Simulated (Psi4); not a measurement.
# GaHCl (SMILES [Cl][GaH]) at UTPSS/cc-pVTZ

What is the vertical doublet–quartet gap of GaHCl at UTPSS/cc-pVTZ? 

The results are computed with Psi4 1.11.

2 further runs of the same task are left out: 2 set aside as unsound or not needed.

## Step 1: Starting point

GaHCl: 3 atoms, total charge 0, spin state doublet. As SMILES, `[Cl][GaH]`. The shape is that of a PBE0-D4/def2-TZVP optimisation.

Bond lengths: Cl1–Ga2 2.168 Å, Ga2–H3 1.604 Å. Angles: Cl1–Ga2–H3 115.5°.

## Step 2: Energy and forces at UTPSS/cc-pVTZ

The input, calc.in:

```
memory 1600 mb

molecule molecule1 {
  0 2
  Cl
  Ga 1 2.167626
  H 2 1.603574 1 115.51154
  symmetry c1
  no_reorient
  no_com
}

set {
  reference            uks
  puream               true
  e_convergence        1e-09
  d_convergence        1e-08
  scf_type             pk
  dft_radial_points    99
  dft_spherical_points 590
  maxiter              200
}

result = gradient('tpss/cc-pVTZ')
```

On the command line:

```
$ psi4 -n 1 calc.in calc.out
```

calc.out:

```text
[...]
  Running in c1 symmetry.
[...]
  Nuclear repulsion =  141.693112731811141
[...]
  Multiplicity = 2
[...]
  Nalpha       = 25
  Nbeta        = 24
[...]
    Number of basis functions: 91
[...]
   @UKS iter   1: -2384.03103573847193   -1.57649e+00   2.39038e-02 DIIS/ADIIS
[...]
   @UKS iter  15: -2385.73542377560580   -2.27374e-12   2.11562e-09 DIIS
[...]
   @S^2 Observed:                7.544493180E-01
[...]
    Orbital Energies [Eh]
    ---------------------
    Alpha Occupied:
       1A   -371.617406     2A   -101.007219     3A    -45.502133
       4A    -40.271720     5A    -40.269494     6A    -40.268442
       7A     -9.233647     8A     -7.010974     9A     -7.006440
      10A     -7.005687    11A     -5.360316    12A     -3.664106
      13A     -3.657319    14A     -3.653922    15A     -0.782431
      16A     -0.767774    17A     -0.767209    18A     -0.765027
      19A     -0.761987    20A     -0.728400    21A     -0.420402
      22A     -0.326414    23A     -0.292411    24A     -0.289005
      25A     -0.200167
    Alpha Virtual:
[...]
  @UKS Final Energy: -2385.73542377560580
   => Energetics <=
    Nuclear Repulsion Energy =            141.6931127318111407
    One-Electron Energy =               -3601.5815541761658096
    Two-Electron Energy =                1177.7865900573303861
    DFT Exchange-Correlation Energy =    -103.6335723885816265
    Empirical Dispersion Energy =           0.0000000000000000
    VV10 Nonlocal Energy =                  0.0000000000000000
    Total Energy =                      -2385.7354237756057955
[...]
 Multipole Moments:
 ------------------------------------------------------------------------------------
     Multipole            Electronic (a.u.)      Nuclear  (a.u.)        Total (a.u.)
 ------------------------------------------------------------------------------------
 L = 1.  Multiply by 2.5417464519 to convert [e a0] to [Debye]
 Dipole X            :         -1.5130660            1.4474043           -0.0656618
 Dipole Y            :         -2.7561778            2.0373319           -0.7188460
 Dipole Z            :          0.0000000            0.0000000            0.0000000
 Magnitude           :                                                    0.7218386
[...]
  -Total Gradient:
     Atom            X                  Y                   Z
    ------   -----------------  -----------------  -----------------
       1       -0.000086049932    -0.004957554497     0.000000000000
       2        0.001071737758     0.004610090954    -0.000000000000
       3       -0.000990658472     0.000350510280     0.000000000000
[...]
```

Wall time 87 s (1 thread of Intel Xeon 6975P-C (Granite Rapids), shared host); peak memory 1.6 GiB.

## Step 3: The quartet, same level

The input, clgah.json:

```json
{
  "schema_name": "qcschema_input",
  "schema_version": 1,
  "molecule": {
    "schema_name": "qcschema_molecule",
    "schema_version": 2,
    "symbols": ["Cl", "Ga", "H"],
    "geometry": [2.89260378, -0.36150461, 1.52255234, -0.62568832, -1.10265519, -0.43992824, -2.28751347, 1.34170555, -1.10794643],
    "molecular_charge": 0,
    "molecular_multiplicity": 4,
    "fix_symmetry": "c1",
    "fix_com": true,
    "fix_orientation": true
  },
  "driver": "gradient",
  "model": {
    "method": "tpss",
    "basis": "cc-pVTZ"
  },
  "keywords": {
    "reference": "uks",
    "puream": true,
    "e_convergence": 1e-09,
    "d_convergence": 1e-08,
    "scf_type": "pk",
    "dft_radial_points": 99,
    "dft_spherical_points": 590,
    "maxiter": 200
  }
}
```

On the command line:

```
$ psi4 --qcschema clgah.json -n 1 --memory 1600MB
```

stdout:

```text
[...]
  Running in c1 symmetry.
[...]
  Nuclear repulsion =  141.693116450718861
[...]
  Multiplicity = 4
[...]
  Nalpha       = 26
  Nbeta        = 23
[...]
    Number of basis functions: 91
[...]
   @UKS iter   1: -2383.46770829552224   -1.01317e+00   2.50330e-02 ADIIS/DIIS
[...]
   @UKS iter  20: -2385.54697089521505   -2.72848e-12   3.18871e-09 DIIS
[...]
   @S^2 Observed:                3.757411564E+00
[...]
    Orbital Energies [Eh]
    ---------------------
    Alpha Occupied:
       1A   -371.610647     2A   -101.078881     3A    -45.496247
       4A    -40.264727     5A    -40.264520     6A    -40.262995
       7A     -9.303112     8A     -7.087032     9A     -7.075029
      10A     -7.072189    11A     -5.354302    12A     -3.655218
      13A     -3.654012    14A     -3.648107    15A     -0.821497
      16A     -0.767172    17A     -0.759342    18A     -0.758295
      19A     -0.756616    20A     -0.751551    21A     -0.467954
      22A     -0.386277    23A     -0.355705    24A     -0.338940
      25A     -0.216369    26A     -0.118846
    Alpha Virtual:
[...]
  @UKS Final Energy: -2385.54697089521505
   => Energetics <=
    Nuclear Repulsion Energy =            141.6931164507188612
    One-Electron Energy =               -3600.4977772855941112
    Two-Electron Energy =                1176.8446239365782731
    DFT Exchange-Correlation Energy =    -103.5869339969175371
    Empirical Dispersion Energy =           0.0000000000000000
    VV10 Nonlocal Energy =                  0.0000000000000000
    Total Energy =                      -2385.5469708952150540
[...]
 Multipole Moments:
 ------------------------------------------------------------------------------------
     Multipole            Electronic (a.u.)      Nuclear  (a.u.)        Total (a.u.)
 ------------------------------------------------------------------------------------
 L = 1.  Multiply by 2.5417464519 to convert [e a0] to [Debye]
 Dipole X            :        -27.4581896           27.4904129            0.0322233
 Dipole Y            :         39.2226729          -38.9861837            0.2364892
 Dipole Z            :        -11.0984095           11.1376679            0.0392584
 Magnitude           :                                                    0.2418816
[...]
  -Total Gradient:
     Atom            X                  Y                   Z
    ------   -----------------  -----------------  -----------------
       1       -0.020766529475    -0.014299133925    -0.012503060095
       2        0.013311101838     0.046269421788     0.011452420939
       3        0.007456463422    -0.031972601930     0.001050982266
[...]
```

The result, in JSON:

```text
{
 "driver": "gradient",
 "model": {
  "method": "tpss",
  "basis": "cc-pVTZ"
 },
 "success": true,
 "return_result": [-0.020766529475220064, -0.014299133924910029, -0.012503060095331864, 0.013311101837831962, 0.046269421787878864, 0.01145242093874188, 0.007456463422139105, -0.031972601929718875, 0.001050982265638465],
 "properties": {
  "calcinfo_nbasis": 91,
  "calcinfo_nmo": 91,
  "calcinfo_nalpha": 26,
  "calcinfo_nbeta": 23,
  "calcinfo_natom": 3,
  "nuclear_repulsion_energy": 141.69311645071886,
  "return_energy": -2385.546970895215,
  "return_gradient": [-0.020766529475220064, -0.014299133924910029, -0.012503060095331864, 0.013311101837831962, 0.046269421787878864, 0.01145242093874188, 0.007456463422139105, -0.031972601929718875, 0.001050982265638465],
  "scf_one_electron_energy": -3600.497777285594,
  "scf_two_electron_energy": 1176.8446239365783,
  "scf_xc_energy": -103.58693399691754,
  "scf_dipole_moment": [0.03222329873254637, 0.2364891580235522, 0.03925844805812062],
  "scf_total_energy": -2385.546970895215,
  "scf_total_gradient": [-0.020766529475220064, -0.014299133924910029, -0.012503060095331864, 0.013311101837831962, 0.046269421787878864, 0.01145242093874188, 0.007456463422139105, -0.031972601929718875, 0.001050982265638465],
  "scf_iterations": 20
 }
}
```

Run time: 1.7 min. Hardware: 1 thread of Intel Xeon 6975P-C (Granite Rapids), shared host; peak memory 1.6 GiB.

## Step 4: What came out

At UTPSS/cc-pVTZ:

| quantity | value |
| --- | --- |
| doublet: total energy | -2385.73542 Eh |
| doublet: dipole moment | 1.83 D |
| doublet: HOMO energy (highest over α and β) | -5.45 eV |
| doublet: LUMO energy (lowest over α and β) | -3.92 eV |
| doublet: ⟨S²⟩ | 0.754 |
| doublet: largest force on an atom | 0.255 eV/Å |
| quartet: total energy | -2385.54697 Eh |
| quartet: dipole moment | 0.61 D |
| quartet: HOMO energy (highest over α and β) | -3.23 eV |
| quartet: ⟨S²⟩ | 3.757 |
| quartet: largest force on an atom | 2.545 eV/Å |
| vertical energy of the quartet above the doublet | 5.128 eV |

In words: At this shape the quartet lies 5.13 eV (118 kcal/mol) above the doublet. The largest force (doublet) is 0.25 eV/Å: the shape isn't a stationary point for this species at this level.
